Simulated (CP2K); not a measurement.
# CH4AlFOSi (SMILES [F][Al]1[CH2][SiH2][O]1): PM6

Aim: the energy difference between two shapes of CH4AlFOSi at PM6, from 2 runs. 

The results are computed with CP2K 2026.2.

2 further runs of the same task are left out: 2 set aside as unsound or not needed.

## (1) The molecule

CH4AlFOSi: 9 atoms, total charge 0, spin state singlet. As SMILES, `[F][Al]1[CH2][SiH2][O]1`. Geometry: a GFN2-xTB relaxation, a rough one for these elements and not checked as a minimum.

Bond lengths: F1–Al2 1.646 Å, Al2–C3 2.022 Å, C3–Si4 1.935 Å, Al2–O5 1.729 Å, Si4–O5 1.655 Å, C3–H6 1.088 Å, C3–H7 1.088 Å, Si4–H8 1.457 Å, Si4–H9 1.457 Å. Some angles: F1–Al2–C3 145.3°, F1–Al2–O5 126.1°, C3–Al2–O5 88.6°, Al2–C3–Si4 80.1°, C3–Si4–O5 93.8°, Al2–O5–Si4 97.6°, Al2–C3–H6 118.7°, Al2–C3–H7 118.5°, Si4–C3–H6 115.7°, Si4–C3–H7 115.6°.

## (2) Energy and gradient at PM6

File run.inp:

```
&GLOBAL
  PROJECT_NAME run
  RUN_TYPE ENERGY_FORCE
  PRINT_LEVEL MEDIUM
&END GLOBAL
&FORCE_EVAL
  METHOD QS
  &DFT
    &QS
      METHOD PM6
      EPS_DEFAULT 1.0E-10
      &SE
        &COULOMB
          CUTOFF [angstrom] 50
          RC_RANGE [angstrom] 0
        &END COULOMB
        &EXCHANGE
          CUTOFF [angstrom] 50
          RC_RANGE [angstrom] 0
        &END EXCHANGE
      &END SE
    &END QS
    &POISSON
      PERIODIC NONE
      POISSON_SOLVER ANALYTIC
    &END POISSON
    &SCF
      SCF_GUESS ATOMIC
      EPS_SCF 1.0E-07
      MAX_SCF 150
      ADDED_MOS 2
      &DIAGONALIZATION
        ALGORITHM STANDARD
      &END DIAGONALIZATION
      &MIXING
        METHOD DIRECT_P_MIXING
        ALPHA 0.4
      &END MIXING
    &END SCF
    &PRINT
      &MOMENTS
        PERIODIC F
        REFERENCE COM
        MAX_MOMENT 1
      &END MOMENTS
      &MO ON
        ENERGIES T
        OCCUPATION_NUMBERS T
        NDIGITS 6
        &EACH
          QS_SCF 0
        &END EACH
        ADD_LAST NUMERIC
      &END MO
      &HIRSHFELD OFF
      &END HIRSHFELD
    &END PRINT
  &END DFT
  &SUBSYS
    &CELL
      ABC 15.3 14.4 17.1
      PERIODIC NONE
    &END CELL
    &COORD
      F      6.736770     6.378560     6.023075
      Al     7.124270     6.642220     7.600505
      C      8.634400     6.846300     8.930265
      Si     7.117720     7.072820    10.110615
      O      6.007420     6.882790     8.898085
      H      9.268340     5.985950     9.136085
      H      9.292580     7.708430     8.840775
      H      6.937080     5.997780    11.076925
      H      6.975320     8.414050    10.660545
    &END COORD
  &END SUBSYS
  &PRINT
    &FORCES ON
    &END FORCES
  &END PRINT
&END FORCE_EVAL
```

Run with:

```
$ OMP_NUM_THREADS=1 cp2k.psmp run.inp > run.out
```

Output:

```text
CP2K| version string:                                       CP2K version 2026.2
[...]
 GLOBAL| Method name                                                        CP2K
[...]
 GLOBAL| Run type                                                   ENERGY_FORCE
[...]
                             - Atoms:                                          9
[...]
                             - Spherical basis functions:                     34
[...]
 Number of electrons:                                                         28
[...]
     1 P_Mix/Diag. 0.40E+00    0.0     0.69540438       -33.1839943951 -3.32E+01
[...]
    21 DIIS/Diag.  0.21E-07    0.0     0.00000010       -39.2930681629 -9.24E-14
  *** SCF run converged in    21 steps ***
  Core-core repulsion energy [eV]:                           1595.38903174897587
  Core Hamiltonian energy [eV]:                             -1802.17486075743068
  Two-electron integral energy [eV]:                        -1724.86586334968251
  Electronic energy [eV]:                                   -2664.60779243227171
  Total energy [eV]:                                        -1069.21876068329607
  Atomic reference energy [eV]:                              1059.96154080956740
  Heat of formation [kcal/mol]:                              -213.47657860223870
[...]
 SE_DIPOLE| Moment [Debye]         -1.93305487       0.09467610       0.36829983
 SE_DIPOLE| Derivative [a.u.]       0.00000000       0.00000000       0.00000000
 ENERGY| Total FORCE_EVAL ( QS ) energy [hartree]            -39.293068162929089
 FORCES| Atomic forces [hartree/bohr]
 FORCES|   Atom     x               y               z               |f|
 FORCES|      1  9.03401583E-03  4.21996720E-03  2.55651155E-02   2.74407853E-02
 FORCES|      2  3.78616852E-02  4.27485132E-03  2.85084287E-02   4.75868897E-02
 FORCES|      3 -2.84387206E-02  2.73485417E-03  1.30797145E-02   3.14216357E-02
 FORCES|      4  3.77226841E-02 -1.06474047E-02 -5.84313731E-02   7.03604540E-02
 FORCES|      5 -5.07877683E-02  1.47196754E-03  4.03951309E-03   5.09694198E-02
 FORCES|      6 -3.22583250E-03 -3.20964916E-03 -7.65191458E-03   8.90278832E-03
 FORCES|      7 -3.04383750E-03  5.90568099E-04 -8.26665400E-03   8.82900254E-03
 FORCES|      8  4.63289468E-04  2.30222294E-03  1.19484642E-03   2.63486728E-03
 FORCES|      9  4.14484272E-04 -1.73737746E-03  1.96232343E-03   2.65348656E-03
 FORCES| Sum    -7.32053307E-16  1.52655666E-16 -9.88792381E-17
 FORCES| Total atomic force                                       7.54309552E-16
[...]
```

Wall time 0.42 s (1 thread of Arm Neoverse N1, shared host); peak memory 0.14 GiB.

## (3) The distorted shape

File job.inp:

```
&GLOBAL
  PROJECT_NAME job
  RUN_TYPE ENERGY_FORCE
  PRINT_LEVEL MEDIUM
&END GLOBAL

&FORCE_EVAL
  METHOD Quickstep
  &DFT
    CHARGE 0
    MULTIPLICITY 1
    &QS
      METHOD PM6
      EPS_DEFAULT 1.0E-10
      &SE
        &COULOMB
          CUTOFF [angstrom] 50
          RC_RANGE [angstrom] 0
        &END COULOMB
        &EXCHANGE
          CUTOFF [angstrom] 50
          RC_RANGE [angstrom] 0
        &END EXCHANGE
      &END SE
    &END QS
    &POISSON
      PERIODIC NONE
      POISSON_SOLVER ANALYTIC
    &END POISSON
    &SCF
      SCF_GUESS ATOMIC
      EPS_SCF 1.0E-07
      MAX_SCF 150
      ADDED_MOS 2
      &DIAGONALIZATION
        ALGORITHM STANDARD
      &END DIAGONALIZATION
      &MIXING
        METHOD DIRECT_P_MIXING
        ALPHA 0.4
      &END MIXING
    &END SCF
    &PRINT
      &MOMENTS
        PERIODIC F
        REFERENCE COM
        MAX_MOMENT 1
      &END MOMENTS
      &MO ON
        ENERGIES T
        OCCUPATION_NUMBERS T
        NDIGITS 6
        &EACH
          QS_SCF 0
        &END EACH
        ADD_LAST NUMERIC
      &END MO
      &HIRSHFELD OFF
      &END HIRSHFELD
    &END PRINT
  &END DFT
  &SUBSYS
    &CELL
      ABC [angstrom] 15.3 14.4 17
      PERIODIC NONE
    &END CELL
    &COORD
      F      6.728588     6.372094     5.986418
      Al     7.141208     6.632324     7.539027
      C      8.646602     6.819936     8.873115
      Si     7.163216     7.044644    10.062669
      O      6.007650     6.871136     8.834882
      H      9.253502     5.988598     9.104383
      H      9.292350     7.731474     8.814010
      H      6.934512     6.022272    11.013582
      H      6.994814     8.411402    10.619288
    &END COORD
  &END SUBSYS
  &PRINT
    &FORCES ON
    &END FORCES
  &END PRINT
&END FORCE_EVAL
```

Run with:

```
$ OMP_NUM_THREADS=1 cp2k.psmp job.inp > job.out
```

Output:

```text
CP2K| version string:                                       CP2K version 2026.2
[...]
 GLOBAL| Method name                                                        CP2K
[...]
 GLOBAL| Run type                                                   ENERGY_FORCE
[...]
                             - Atoms:                                          9
[...]
                             - Spherical basis functions:                     34
[...]
 Number of electrons:                                                         28
[...]
     1 P_Mix/Diag. 0.40E+00    0.0     0.70328661       -33.1954790853 -3.32E+01
[...]
    21 DIIS/Diag.  0.25E-07    0.0     0.00000008       -39.2926042861 -2.13E-14
  *** SCF run converged in    21 steps ***
  Core-core repulsion energy [eV]:                           1596.62135959429474
  Core Hamiltonian energy [eV]:                             -1802.24487995434151
  Two-electron integral energy [eV]:                        -1727.16523518539589
  Electronic energy [eV]:                                   -2665.82749754703991
  Total energy [eV]:                                        -1069.20613795274494
  Atomic reference energy [eV]:                              1059.96154080956740
  Heat of formation [kcal/mol]:                              -213.18549149752926
[...]
 SE_DIPOLE| Moment [Debye]         -2.25188225       0.03938004       0.31830367
 SE_DIPOLE| Derivative [a.u.]       0.00000000       0.00000000       0.00000000
 ENERGY| Total FORCE_EVAL ( QS ) energy [hartree]            -39.292604286096648
 FORCES| Atomic forces [hartree/bohr]
 FORCES|   Atom     x               y               z               |f|
 FORCES|      1  7.63032094E-03  2.25704811E-03  1.26544923E-02   1.49483190E-02
 FORCES|      2  3.12170055E-02  6.70024810E-03  4.78220143E-02   5.75007809E-02
 FORCES|      3 -2.69619369E-02  2.56265461E-02  1.27132613E-02   3.93102140E-02
 FORCES|      4  1.32818737E-02  8.22742883E-03 -7.64621585E-02   7.80420428E-02
 FORCES|      5 -2.98378182E-02  2.04845469E-03  1.05620083E-02   3.17182532E-02
 FORCES|      6  9.27209369E-03 -1.59085893E-02 -7.45310657E-03   1.98646352E-02
 FORCES|      7 -8.66337282E-03 -1.10768800E-02 -8.94594576E-03   1.66667706E-02
 FORCES|      8  7.68478031E-04 -8.54245185E-03  1.03001813E-02   1.34036479E-02
 FORCES|      9  3.29335615E-03 -9.33180474E-03 -1.19074659E-03   9.96727906E-03
 FORCES| Sum     1.37737044E-15 -6.93889390E-17 -1.56125113E-17
 FORCES| Total atomic force                                       1.37920553E-15
[...]
```

Wall time 0.42 s (1 thread of Arm Neoverse N1, shared host); peak memory 0.14 GiB.

## (4) What came out

Level: PM6.

```
                                                  quantity            value
                                 first shape: total energy     -39.29307 Eh
                                first shape: dipole moment           1.97 D
                                  first shape: HOMO energy         -9.63 eV
                                  first shape: LUMO energy          0.36 eV
                                first shape: HOMO–LUMO gap         10.00 eV
    first shape: heat of formation at this unrelaxed shape  -213.5 kcal/mol
                     first shape: largest force on an atom       3.618 eV/Å
                             distorted shape: total energy     -39.29260 Eh
                            distorted shape: dipole moment           2.27 D
                              distorted shape: HOMO energy         -9.70 eV
                              distorted shape: LUMO energy          0.40 eV
                            distorted shape: HOMO–LUMO gap         10.11 eV
distorted shape: heat of formation at this unrelaxed shape  -213.2 kcal/mol
                 distorted shape: largest force on an atom       4.013 eV/Å
                    energy change with the atoms displaced         0.013 eV
```

What this shows: With the atoms displaced the energy rises by 0.01 eV (1.2 kJ/mol). The first shape isn't relaxed at this level, so the change isn't measured from a minimum. The largest force (first shape) is 3.62 eV/Å: the shape isn't a stationary point for this species at this level.
